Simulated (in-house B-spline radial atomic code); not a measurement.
# Rg⁴⁺: binding energies from hole states, part 2 of 2

Aim: binding energies of the shells of Rg⁴⁺, from runs with electrons taken out, set against the orbital energies of the parent.

Calculated with an in-house B-spline radial atomic code; Dirac-Coulomb Hartree-Fock. Aim: binding energies of the shells of Rg⁴⁺, from runs with electrons taken out, set against the orbital energies of the parent. Earlier steps stand in the parts before.

### Step 5. The 5p1/2 hole

The run's settings:

```ini
Z = 111
electrons = 106.0
configuration = 1s2 2s2 2p6 3s2 3p6 3d10 4s2 4p6 4d10 4f14 5s2 5p-1 5p+4 5d10 5f14 6s2 6p6 6d5 7s2
hamiltonian = dirac
method = hf
spin_polarised = False
nucleus = fermi
rms_radius = 6.0522139476378785
mass_number = 282
atomic_mass = 282.169343
speed_of_light = 137.035999084
```

Results of the run:

```text
{
  "status": "converged",
  "scf [iteration, energy, orbital gradient]": [
    [1, -46126.0503816, 3.89],
    [2, -46138.8589235, 0.331],
    [3, -46140.298693, 0.124],
    [4, -46140.4122754, 0.0525],
    [5, -46140.4276425, 0.0113],
    [6, -46140.42883, 0.00194],
    [7, -46140.4288678, 0.000785],
    [8, -46140.4288778, 6.82e-05],
    [9, -46140.4288779, 3.26e-06],
    [10, -46140.4288779, 3.1e-07]
  ],
  "energy [hartree]": {"total": -46140.4288779, "kinetic": 65090.4987591, "nuclear": -126781.380864, "coulomb": 16207.5754711, "exact_exchange": -657.122244217},
  "breit [hartree]": {"gaunt": 85.45772, "retardation": -8.673564, "frequency_dependence": -2.456738},
  "qed [hartree]": {"uehling": -28.95609, "wichmann_kroll": 1.820252},
  "recoil [hartree]": 0.04398151,
  "orbitals [hartree, bohr; first row names the columns]": [
    ["name", "occ", "eps", "<r>"],
    ["1s1/2", 2.0, -6904.0139, 0.0099942],
    ["2s1/2", 2.0, -1407.3905, 0.040981],
    ["2p1/2", 2.0, -1368.3348, 0.031926],
    ["2p3/2", 4.0, -989.61353, 0.045098],
    ["3s1/2", 2.0, -382.21099, 0.10846],
    ["3p1/2", 2.0, -363.55053, 0.10045],
    ["3p3/2", 4.0, -271.58791, 0.12383],
    ["3d3/2", 4.0, -242.90245, 0.10573],
    ["3d5/2", 6.0, -227.09052, 0.11213],
    ["4s1/2", 2.0, -112.72267, 0.23291],
    ["4p1/2", 2.0, -103.60421, 0.22887],
    ["4p3/2", 4.0, -77.308514, 0.2705],
    ["4d3/2", 4.0, -63.235193, 0.26211],
    ["4d5/2", 6.0, -58.936473, 0.27357],
    ["4f5/2", 6.0, -40.502977, 0.25299],
    ["4f7/2", 8.0, -39.265219, 0.25834],
    ["5s1/2", 2.0, -31.67094, 0.46382],
    ["5p1/2", 1.0, -27.793885, 0.47399],
    ["5p3/2", 4.0, -20.236097, 0.55325],
    ["5d3/2", 4.0, -14.107091, 0.58776],
    ["5d5/2", 6.0, -13.129861, 0.61074],
    ["5f5/2", 6.0, -5.8524662, 0.7047],
    ["5f7/2", 8.0, -5.6556017, 0.71842],
    ["6s1/2", 2.0, -8.049795, 0.94308],
    ["6p1/2", 2.0, -6.4472974, 1.0022],
    ["6p3/2", 4.0, -4.7603843, 1.2059],
    ["6d3/2", 2.0, -2.8718016, 1.4521],
    ["6d5/2", 3.0, -2.7341637, 1.5209],
    ["7s1/2", 2.0, -2.3996531, 2.019]
  ],
  "sum_r [bohr^k]": {"-1": 1142.984, "1": 50.45998, "2": 49.46844},
  "energy_minus_base [hartree]": 26.2531084
}
```

It took 1.8 s on 1 thread, shared host.

### Step 6. The 5p3/2 hole

The run's settings:

```ini
Z = 111
electrons = 106.0
configuration = 1s2 2s2 2p6 3s2 3p6 3d10 4s2 4p6 4d10 4f14 5s2 5p-2 5p+3 5d10 5f14 6s2 6p6 6d5 7s2
hamiltonian = dirac
method = hf
spin_polarised = False
nucleus = fermi
rms_radius = 6.0522139476378785
mass_number = 282
atomic_mass = 282.169343
speed_of_light = 137.035999084
```

Results of the run:

```text
{
  "status": "converged",
  "scf [iteration, energy, orbital gradient]": [
    [1, -46133.4679818, 3.83],
    [2, -46146.2872894, 0.287],
    [3, -46147.6252855, 0.125],
    [4, -46147.7375849, 0.0525],
    [5, -46147.7529987, 0.0116],
    [6, -46147.7541918, 0.0016],
    [7, -46147.7542239, 0.000756],
    [8, -46147.7542337, 6.9e-05],
    [9, -46147.7542338, 3.53e-06],
    [10, -46147.7542338, 3.14e-07]
  ],
  "energy [hartree]": {"total": -46147.7542338, "kinetic": 65124.1053468, "nuclear": -126833.892552, "coulomb": 16219.4432805, "exact_exchange": -657.410309119},
  "breit [hartree]": {"gaunt": 85.53032, "retardation": -8.674619, "frequency_dependence": -2.441664},
  "qed [hartree]": {"uehling": -28.9686, "wichmann_kroll": 1.821175},
  "recoil [hartree]": 0.04385496,
  "orbitals [hartree, bohr; first row names the columns]": [
    ["name", "occ", "eps", "<r>"],
    ["1s1/2", 2.0, -6903.6629, 0.0099943],
    ["2s1/2", 2.0, -1407.166, 0.040982],
    ["2p1/2", 2.0, -1368.1427, 0.031926],
    ["2p3/2", 4.0, -989.3872, 0.0451],
    ["3s1/2", 2.0, -382.02353, 0.10847],
    ["3p1/2", 2.0, -363.4053, 0.10044],
    ["3p3/2", 4.0, -271.39484, 0.12385],
    ["3d3/2", 4.0, -242.73123, 0.10574],
    ["3d5/2", 6.0, -226.90561, 0.11214],
    ["4s1/2", 2.0, -112.55689, 0.23298],
    ["4p1/2", 2.0, -103.51, 0.22866],
    ["4p3/2", 4.0, -77.137406, 0.2709],
    ["4d3/2", 4.0, -63.111932, 0.26233],
    ["4d5/2", 6.0, -58.781523, 0.27367],
    ["4f5/2", 6.0, -40.366157, 0.2532],
    ["4f7/2", 8.0, -39.110877, 0.25846],
    ["5s1/2", 2.0, -31.630902, 0.46369],
    ["5p1/2", 2.0, -27.632309, 0.47241],
    ["5p3/2", 3.0, -20.203331, 0.55619],
    ["5d3/2", 4.0, -14.165954, 0.58721],
    ["5d5/2", 6.0, -13.009021, 0.6125],
    ["5f5/2", 6.0, -5.853195, 0.70534],
    ["5f7/2", 8.0, -5.6017333, 0.72182],
    ["6s1/2", 2.0, -8.0366195, 0.94452],
    ["6p1/2", 2.0, -6.4636511, 1.0032],
    ["6p3/2", 4.0, -4.7502747, 1.2056],
    ["6d3/2", 2.0, -2.877612, 1.4507],
    ["6d5/2", 3.0, -2.7296284, 1.5232],
    ["7s1/2", 2.0, -2.3980657, 2.0203]
  ],
  "sum_r [bohr^k]": {"-1": 1143.458, "1": 50.44097, "2": 49.49572},
  "energy_minus_base [hartree]": 18.9277525
}
```

It took 1.8 s on 1 thread, shared host.

### Step 7. The 5d3/2 hole

The run's settings:

```ini
Z = 111
electrons = 106.0
configuration = 1s2 2s2 2p6 3s2 3p6 3d10 4s2 4p6 4d10 4f14 5s2 5p6 5d-3 5d+6 5f14 6s2 6p6 6d5 7s2
hamiltonian = dirac
method = hf
spin_polarised = False
nucleus = fermi
rms_radius = 6.0522139476378785
mass_number = 282
atomic_mass = 282.169343
speed_of_light = 137.035999084
```

Results of the run:

```text
{
  "status": "converged",
  "scf [iteration, energy, orbital gradient]": [
    [1, -46139.5122888, 3.83],
    [2, -46152.3171055, 0.277],
    [3, -46153.6180669, 0.127],
    [4, -46153.7301152, 0.053],
    [5, -46153.7455142, 0.012],
    [6, -46153.7467143, 0.00158],
    [7, -46153.7467459, 0.00071],
    [8, -46153.7467559, 6.9e-05],
    [9, -46153.746756, 2.93e-06],
    [10, -46153.746756, 2.98e-07]
  ],
  "energy [hartree]": {"total": -46153.746756, "kinetic": 65130.813462, "nuclear": -126849.47179, "coulomb": 16222.89009, "exact_exchange": -657.978518378},
  "breit [hartree]": {"gaunt": 85.55623, "retardation": -8.681758, "frequency_dependence": -2.451576},
  "qed [hartree]": {"uehling": -28.96842, "wichmann_kroll": 1.821189},
  "recoil [hartree]": 0.04388329,
  "orbitals [hartree, bohr; first row names the columns]": [
    ["name", "occ", "eps", "<r>"],
    ["1s1/2", 2.0, -6903.5439, 0.0099944],
    ["2s1/2", 2.0, -1407.1159, 0.040982],
    ["2p1/2", 2.0, -1368.0596, 0.031926],
    ["2p3/2", 4.0, -989.35428, 0.0451],
    ["3s1/2", 2.0, -381.99163, 0.10847],
    ["3p1/2", 2.0, -363.35934, 0.10044],
    ["3p3/2", 4.0, -271.36968, 0.12384],
    ["3d3/2", 4.0, -242.67449, 0.10575],
    ["3d5/2", 6.0, -226.8745, 0.11214],
    ["4s1/2", 2.0, -112.53081, 0.23296],
    ["4p1/2", 2.0, -103.45004, 0.2287],
    ["4p3/2", 4.0, -77.124623, 0.27063],
    ["4d3/2", 4.0, -63.037604, 0.26265],
    ["4d5/2", 6.0, -58.751229, 0.2737],
    ["4f5/2", 6.0, -40.311336, 0.25319],
    ["4f7/2", 8.0, -39.074239, 0.2585],
    ["5s1/2", 2.0, -31.692671, 0.46405],
    ["5p1/2", 2.0, -27.516818, 0.47225],
    ["5p3/2", 4.0, -20.177518, 0.55388],
    ["5d3/2", 3.0, -14.149581, 0.58582],
    ["5d5/2", 6.0, -13.074487, 0.61206],
    ["5f5/2", 6.0, -5.7642057, 0.70845],
    ["5f7/2", 8.0, -5.6174289, 0.72144],
    ["6s1/2", 2.0, -8.0381166, 0.94442],
    ["6p1/2", 2.0, -6.4453592, 1.0049],
    ["6p3/2", 4.0, -4.7570922, 1.2071],
    ["6d3/2", 2.0, -2.8686231, 1.456],
    ["6d5/2", 3.0, -2.731886, 1.5225],
    ["7s1/2", 2.0, -2.3980577, 2.0203]
  ],
  "sum_r [bohr^k]": {"-1": 1143.598, "1": 50.42839, "2": 49.4877},
  "energy_minus_base [hartree]": 12.9352303
}
```

It took 1.8 s on 1 thread, shared host.

### Step 8. The 5d5/2 hole

The run's settings:

```ini
Z = 111
electrons = 106.0
configuration = 1s2 2s2 2p6 3s2 3p6 3d10 4s2 4p6 4d10 4f14 5s2 5p6 5d-4 5d+5 5f14 6s2 6p6 6d5 7s2
hamiltonian = dirac
method = hf
spin_polarised = False
nucleus = fermi
rms_radius = 6.0522139476378785
mass_number = 282
atomic_mass = 282.169343
speed_of_light = 137.035999084
```

Results of the run:

```text
{
  "status": "converged",
  "scf [iteration, energy, orbital gradient]": [
    [1, -46140.6156593, 3.83],
    [2, -46153.4080159, 0.279],
    [3, -46154.6801298, 0.132],
    [4, -46154.7914193, 0.055],
    [5, -46154.8067871, 0.012],
    [6, -46154.8079815, 0.00156],
    [7, -46154.8080115, 0.000711],
    [8, -46154.8080214, 6.81e-05],
    [9, -46154.8080215, 2.95e-06],
    [10, -46154.8080215, 2.96e-07]
  ],
  "energy [hartree]": {"total": -46154.8080215, "kinetic": 65134.054401, "nuclear": -126856.432779, "coulomb": 16225.6366642, "exact_exchange": -658.06630744},
  "breit [hartree]": {"gaunt": 85.57006, "retardation": -8.681838, "frequency_dependence": -2.45071},
  "qed [hartree]": {"uehling": -28.96823, "wichmann_kroll": 1.821177},
  "recoil [hartree]": 0.04387833,
  "orbitals [hartree, bohr; first row names the columns]": [
    ["name", "occ", "eps", "<r>"],
    ["1s1/2", 2.0, -6903.4796, 0.0099944],
    ["2s1/2", 2.0, -1407.0613, 0.040982],
    ["2p1/2", 2.0, -1368.0174, 0.031927],
    ["2p3/2", 4.0, -989.28965, 0.0451],
    ["3s1/2", 2.0, -381.95209, 0.10847],
    ["3p1/2", 2.0, -363.32558, 0.10044],
    ["3p3/2", 4.0, -271.32792, 0.12384],
    ["3d3/2", 4.0, -242.65662, 0.10574],
    ["3d5/2", 6.0, -226.8224, 0.11215],
    ["4s1/2", 2.0, -112.49614, 0.23297],
    ["4p1/2", 2.0, -103.43743, 0.22867],
    ["4p3/2", 4.0, -77.085794, 0.27065],
    ["4d3/2", 4.0, -63.039835, 0.26235],
    ["4d5/2", 6.0, -58.696972, 0.27403],
    ["4f5/2", 6.0, -40.291917, 0.25324],
    ["4f7/2", 8.0, -39.032895, 0.25851],
    ["5s1/2", 2.0, -31.675628, 0.46411],
    ["5p1/2", 2.0, -27.615017, 0.47274],
    ["5p3/2", 4.0, -20.099666, 0.554],
    ["5d3/2", 4.0, -14.1527, 0.58763],
    ["5d5/2", 5.0, -13.051255, 0.61138],
    ["5f5/2", 6.0, -5.8341445, 0.70657],
    ["5f7/2", 8.0, -5.5496973, 0.72396],
    ["6s1/2", 2.0, -8.0332761, 0.9448],
    ["6p1/2", 2.0, -6.4589207, 1.0038],
    ["6p3/2", 4.0, -4.7519713, 1.2081],
    ["6d3/2", 2.0, -2.8766084, 1.4515],
    ["6d5/2", 3.0, -2.7260133, 1.5261],
    ["7s1/2", 2.0, -2.3976834, 2.0207]
  ],
  "sum_r [bohr^k]": {"-1": 1143.661, "1": 50.4227, "2": 49.49518},
  "energy_minus_base [hartree]": 11.8739648
}
```

Wall time 1.8 s (1 thread, shared host).

### Step 9. Binding energies

This closing draws on all 2 parts.

| hole | ΔSCF (eV) | −ε of the parent (eV) | −ε less ΔSCF (eV) |
| --- | --- | --- | --- |
| 4f5/2 | 1046.42 | 1067.26 | 20.84 |
| 4f7/2 | 1012.89 | 1033.26 | 20.37 |
| 5s | 825.30 | 835.21 | 9.91 |
| 5p1/2 | 714.38 | 724.10 | 9.72 |
| 5p3/2 | 515.05 | 522.79 | 7.74 |
| 5d3/2 | 351.99 | 359.16 | 7.18 |
| 5d5/2 | 323.11 | 329.80 | 6.69 |

What this shows: Relaxation of the remaining electrons brings each binding energy under −ε, by 20.8 eV for 4f5/2 and 6.69 eV for 5d5/2. The spin-orbit splitting of the 4f hole is 33.54 eV. Two partly filled shells share a symmetry and can mix in the average, which may lower the energy, in these hole states: 5d3/2; 5d5/2. Values are for the free ion, measured from the vacuum level.
